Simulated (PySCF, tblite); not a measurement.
# 3-Nitrotoluene: geometry, infrared bands, NMR shifts and electronic excitations, part 2 of 2

tblite 0.8.0 and PySCF 2.14.0. Atoms count from 0. The steps go on from the part before.

**6. Ultraviolet spectrum: CAM-B3LYP/def2-SVPD**

What the job is given:

```
{"job": {"kind": "uv", "xc": "CAM-B3LYP", "basis": "def2-SVPD", "ip": true}, "charge": 0, "multiplicity": 1}
C     -2.419386    -0.854868     0.258022
C     -1.060655    -0.243257     0.081457
C     -0.920168     1.122742    -0.204963
C      0.333007     1.704394    -0.382221
C      1.487205     0.933350    -0.275755
C      1.340308    -0.418334     0.007973
N      2.546252    -1.251193     0.124435
O      2.391786    -2.431801     0.345054
O      3.616717    -0.701249    -0.007652
C      0.096879    -1.015774     0.187341
H     -2.982545    -0.842172    -0.688895
H     -2.350545    -1.898339     0.593767
H     -3.014213    -0.296372     0.996889
H     -1.816461     1.743395    -0.289729
H      0.412812     2.770732    -0.604143
H      2.486172     1.349185    -0.404289
H      0.054940    -2.082912     0.408339
```

Method: TDDFT CAM-B3LYP/def2-SVPD, vertical, gas phase, core orbitals frozen in the response.

What it wrote:

```text
coarse grid: 15176 points
cycle   1  E = -475.1462157138  dE =  2.300e+00  |g| = 1.199e+00  |ddm| = 2.087e+01
cycle   2  E = -474.8110377444  dE =  3.352e-01  |g| = 1.908e+00  |ddm| = 5.624e+00
cycle   3  E = -475.4188174714  dE = -6.078e-01  |g| = 8.111e-02  |ddm| = 3.167e+00
cycle   4  E = -475.4194085972  dE = -5.911e-04  |g| = 6.760e-02  |ddm| = 6.629e-01
cycle   5  E = -475.4205700778  dE = -1.161e-03  |g| = 1.275e-02  |ddm| = 3.657e-01
cycle   6  E = -475.4206108881  dE = -4.081e-05  |g| = 4.264e-03  |ddm| = 8.515e-02
cycle   7  E = -475.4206161222  dE = -5.234e-06  |g| = 2.125e-03  |ddm| = 2.681e-02
final grid: 149472 points
cycle   8  E = -475.5205384775  dE = -3.754e-05  |g| = 5.545e-03  |ddm| = 4.212e-01
cycle   9  E = -475.5205293529  dE =  9.125e-06  |g| = 9.193e-03  |ddm| = 4.570e-02
cycle  10  E = -475.5205448850  dE = -1.553e-05  |g| = 1.459e-03  |ddm| = 2.322e-02
cycle  11  E = -475.5205453179  dE = -4.329e-07  |g| = 3.134e-04  |ddm| = 7.687e-03
cycle  12  E = -475.5205453358  dE = -1.790e-08  |g| = 1.906e-04  |ddm| = 9.529e-04
cycle  13  E = -475.5205453431  dE = -7.266e-09  |g| = 3.313e-05  |ddm| = 7.962e-04
cycle  14  E = -475.5205453434  dE = -3.826e-10  |g| = 1.435e-05  |ddm| = 1.562e-04
converged SCF energy = -475.5205453434

Static polarisability (au): isotropic 98.188, principal 57.141 109.858 127.564

Singlet excitations
state   eV       nm        f      main configurations
  1   4.0763    304.2   0.00008   H-2->L 0.90, H-2->L+2 0.09
  2   4.5595    271.9   0.00055   H-3->L 0.45, H-4->L 0.44
  3   4.6517    266.5   0.03045   H->L 0.85
  4   5.0975    243.2   0.19505   H-1->L 0.86
  5   6.1913    200.3   0.03549   H-1->L+1 0.32, H->L+1 0.22, H->L+2 0.14
  6   6.5105    190.4   0.25346   H->L+1 0.31, H-4->L 0.28, H-3->L 0.27
  7   6.5562    189.1   0.17279   H->L+1 0.26, H-1->L+1 0.23, H->L+2 0.23
  8   7.0602    175.6   0.00011   H-5->L 0.89
  9   7.3311    169.1   0.00084   H->L+3 0.92
 10   7.3415    168.9   0.36712   H->L+2 0.54, H-1->L+1 0.31

Triplet excitations (Tamm-Dancoff, eV): 3.4144 3.5777 3.6476 4.0107
Vertical ionisation energy (delta-SCF) = 9.6350 eV
Vertical electron affinity (delta-SCF) = 0.7908 eV
```

It took 3.4 min on 1 thread of AMD EPYC 9R45, shared host; peak memory 1.7 GiB.

Frontier orbitals and where they lie:

| orbital | eV | atoms |
| --- | --- | --- |
| HOMO−3 | -10.64 | O7 39 %, O8 38 %, N6 14 % |
| HOMO−2 | -10.25 | O8 45 %, O7 43 %, N6 5 % |
| HOMO−1 | -9.38 | C2 22 %, C3 20 %, C5 20 % |
| HOMO | -8.99 | C1 22 %, C4 21 %, C9 13 % |
| LUMO | -1.49 | N6 24 %, O8 19 %, O7 19 % |
| LUMO+1 | 0.23 | C3 19 %, C1 18 %, C4 17 % |
| LUMO+2 | 0.93 | N6 15 %, C2 15 %, C5 12 % |

With each of the 10 states as a Gaussian band of 0.4 eV half-width at 1/e, the curve within the window shown has maxima at 244 nm (ε 8,300), 190 nm (ε 18,000), 169 nm (ε 15,000) L/(mol cm). Beyond the last state computed it falls off for lack of states. The curve at chosen wavelengths:

(nm, ε (L/mol/cm)): (162, 8497), (170, 15088), (178, 11473), (185, 15939), (193, 17006), (201, 8846), (209, 2818), (216, 1356), (224, 2606), (232, 5579), (240, 7952), (247, 8113), (255, 6467), (263, 4313), (271, 2602), (278, 1595), (286, 869), (294, 445), (302, 212), (309, 105), (317, 44), (325, 18), (333, 7), (340, 3), (348, 1), (356, 1)

Ground-state properties from the same run:

```csv
property,computed
dipole moment (D),5.05
polarisability (Å³),14.55
HOMO–LUMO gap (eV),7.50
−ε(HOMO) (eV),8.99
```

**7. Shielding tensors: KT3/pcSseg-1**

The job, as its differences from that of step 6:

```diff
@@ -1,2 +1,2 @@
-{"job": {"kind": "uv", "xc": "CAM-B3LYP", "basis": "def2-SVPD", "ip": true}, "charge": 0, "multiplicity": 1}
+{"job": {"kind": "nmr", "xc": "KT3", "basis": "pcSseg-1", "pop": false}, "charge": 0, "multiplicity": 1}
 C     -2.419386    -0.854868     0.258022
```

With the program's defaults for keys left out, this is: GIAO KT3/pcSseg-1 NMR shielding, non-relativistic, gas phase.

What it wrote:

```text
coarse grid: 15176 points
cycle   1  E = -482.9017755196  dE =  1.833e+00  |g| = 1.274e+00  |ddm| = 4.340e+00
cycle   2  E = -481.8358025775  dE =  1.066e+00  |g| = 2.759e+00  |ddm| = 3.254e+00
cycle   3  E = -483.1805558308  dE = -1.345e+00  |g| = 3.058e-01  |ddm| = 2.476e+00
cycle   4  E = -483.1903867349  dE = -9.831e-03  |g| = 2.384e-01  |ddm| = 6.004e-01
cycle   5  E = -483.2050501618  dE = -1.466e-02  |g| = 8.243e-02  |ddm| = 3.064e-01
cycle   6  E = -483.2069036561  dE = -1.853e-03  |g| = 1.408e-02  |ddm| = 9.753e-02
cycle   7  E = -483.2069456449  dE = -4.199e-05  |g| = 5.217e-03  |ddm| = 2.047e-02
cycle   8  E = -483.2069521726  dE = -6.528e-06  |g| = 1.245e-03  |ddm| = 7.119e-03
final grid: 149472 points
cycle   9  E = -483.2661281511  dE = -3.251e-04  |g| = 1.771e-02  |ddm| = 1.421e-01
cycle  10  E = -483.2659898787  dE =  1.383e-04  |g| = 3.200e-02  |ddm| = 4.764e-02
cycle  11  E = -483.2661659335  dE = -1.761e-04  |g| = 8.866e-03  |ddm| = 3.355e-02
cycle  12  E = -483.2661789429  dE = -1.301e-05  |g| = 4.464e-03  |ddm| = 9.235e-03
cycle  13  E = -483.2661829829  dE = -4.040e-06  |g| = 6.692e-04  |ddm| = 3.619e-03
cycle  14  E = -483.2661830576  dE = -7.472e-08  |g| = 3.835e-04  |ddm| = 1.265e-03
cycle  15  E = -483.2661831020  dE = -4.441e-08  |g| = 7.271e-05  |ddm| = 4.733e-04
cycle  16  E = -483.2661831031  dE = -1.052e-09  |g| = 3.687e-05  |ddm| = 1.044e-04
cycle  17  E = -483.2661831035  dE = -3.730e-10  |g| = 6.175e-06  |ddm| = 5.022e-05
converged SCF energy = -483.2661831035

GIAO shielding tensors (ppm)
atom      isotropic    diamagn.    paramagn.     s11        s22        s33       span
  0 C      159.000     245.710     -86.709    139.115    152.518    185.368     46.253
  1 C       49.705     260.667    -210.962    -37.339     18.922    167.531    204.870
  2 C       54.227     251.448    -197.221    -43.823     45.396    161.108    204.930
  3 C       60.422     254.546    -194.124    -35.471     48.609    168.129    203.601
  4 C       67.157     253.937    -186.780    -14.972     40.792    175.650    190.622
  5 C       41.317     256.070    -214.752    -28.646     44.688    107.910    136.556
  6 N      -93.397     311.464    -404.862   -216.817   -110.156     46.781    263.598
  7 O     -236.179     399.369    -635.549   -546.992   -362.193    200.647    747.639
  8 O     -238.113     397.976    -636.088   -548.874   -364.006    198.542    747.416
  9 C       64.292     253.010    -188.717    -14.972     47.361    160.487    175.459
 10 H       28.658      27.583       1.074     24.665     26.935     34.373      9.708
 11 H       29.220      29.228      -0.008     24.447     28.901     34.313      9.866
 12 H       28.741      27.769       0.972     24.293     27.627     34.303     10.010
 13 H       24.061      32.683      -8.623     20.745     23.255     28.181      7.436
 14 H       24.089      30.737      -6.649     20.628     25.073     26.566      5.938
 15 H       23.331      30.504      -7.172     19.502     24.312     26.180      6.678
 16 H       23.336      32.782      -9.446     19.277     23.141     27.591      8.314
```

Run time: 34 s. Hardware: 1 thread of AMD EPYC 9R45, shared host; peak memory 1.1 GiB.

Key values: δ C5 141.0, C1 132.6, C2 128.1, C3 121.9, H15 7.99, H16 7.98 ppm.

**8. Comparing the runs: NMR shifts**

Shifts (ppm) of some atoms, chosen among heavy atoms and hydrogens apart, means over like atoms, with basis size and wall time:

| run | C1 | C2 | C9 | H15 | H16 | N6 | O7 | functions | time |
| --- | --- | --- | --- | --- | --- | --- | --- | --- | --- |
| PBE0/pcSseg-1 | 144.6 | 141.1 | 130.2 | 8.37 | 8.37 | 393.9 | 616.2 | 205 | 23 s |
| KT3/pcSseg-1 | 132.6 | 128.1 | 118.0 | 7.99 | 7.98 | 355.4 | 566.2 | 205 | 34 s |

**9. Summary of results**

What follows sums up all 2 parts.

| quantity | value |
| --- | --- |
| strongest single infrared mode (GFN2-xTB) | 1340 cm⁻¹, 384 km/mol |
| zero-point energy (GFN2-xTB) | 79.7 kcal/mol |
| point group | C1 |
| rotational constants (main isotopes) | 2.68, 0.99, 0.73 GHz |
| 13C shifts against TMS (PBE0/pcSseg-1) | 152.4, 144.6, 141.1, 133.8, 130.2, 127.1, 23.0 ppm |
| 1H shifts against TMS (PBE0/pcSseg-1, means over atoms taken as alike) | 8.37, 8.37, 7.62, 7.56, 2.52 ppm |
| 15N shifts against NH3 (PBE0/pcSseg-1) | 393.9 ppm |
| 17O shifts against H2O (PBE0/pcSseg-1, means over atoms taken as alike) | 616.2 ppm |
| lowest singlet (CAM-B3LYP/def2-SVPD) | 4.08 eV (304 nm), f = 0.000 |
| brightest single state of those computed | state 10, 7.34 eV, f = 0.367 |
| lowest triplet | 3.41 eV |
| vertical ionisation energy (ΔSCF) | 9.63 eV |
| vertical electron affinity (ΔSCF) | 0.79 eV |
| range of the shift of O7 | 566.2 to 616.2 ppm |

**Reading.** Relaxing lowered the energy by 1.040 eV in 31 steps; the close pair that moved most is N6–O8, from 1.394 to 1.213 Å (GFN2-xTB). No mode is imaginary among the 45: a minimum at this level. Unscaled tight-binding wavenumbers are off by several per cent, some by more. Its intensities can rank the bands wrongly. Over 5 steps the energy fell by 0.043 eV; of the close pairs, C5–N6 changed most, 1.441 to 1.470 Å (PBE0/def2-SVP). At PBE0/pcSseg-1: Shielding is most anisotropic at O7, O8 (span 840 ppm, paramagnetic term -679 ppm). NICS(1)zz of -27 ppm above the planar ring from C1 marks a diatropic (aromatic) ring current. The lowest singlet, at 4.08 eV, is HOMO−2→LUMO 0.90, HOMO−2→LUMO+2 0.09 and is dark; of the 10 states computed, the strongest absorption comes from state 10 at 7.34 eV (the last computed, so partners may be missing). The lowest triplet lies 0.66 eV below the lowest singlet (triplets in Tamm-Dancoff, singlets in full TDDFT). ΔSCF puts the ionisation energy at 9.63 eV, 0.64 eV above −ε(HOMO). In ppm, O7 (with its like atoms) moves most: its shift spreads over 50.0 ppm, from 566.2 (KT3/pcSseg-1) to 616.2 (PBE0/pcSseg-1).
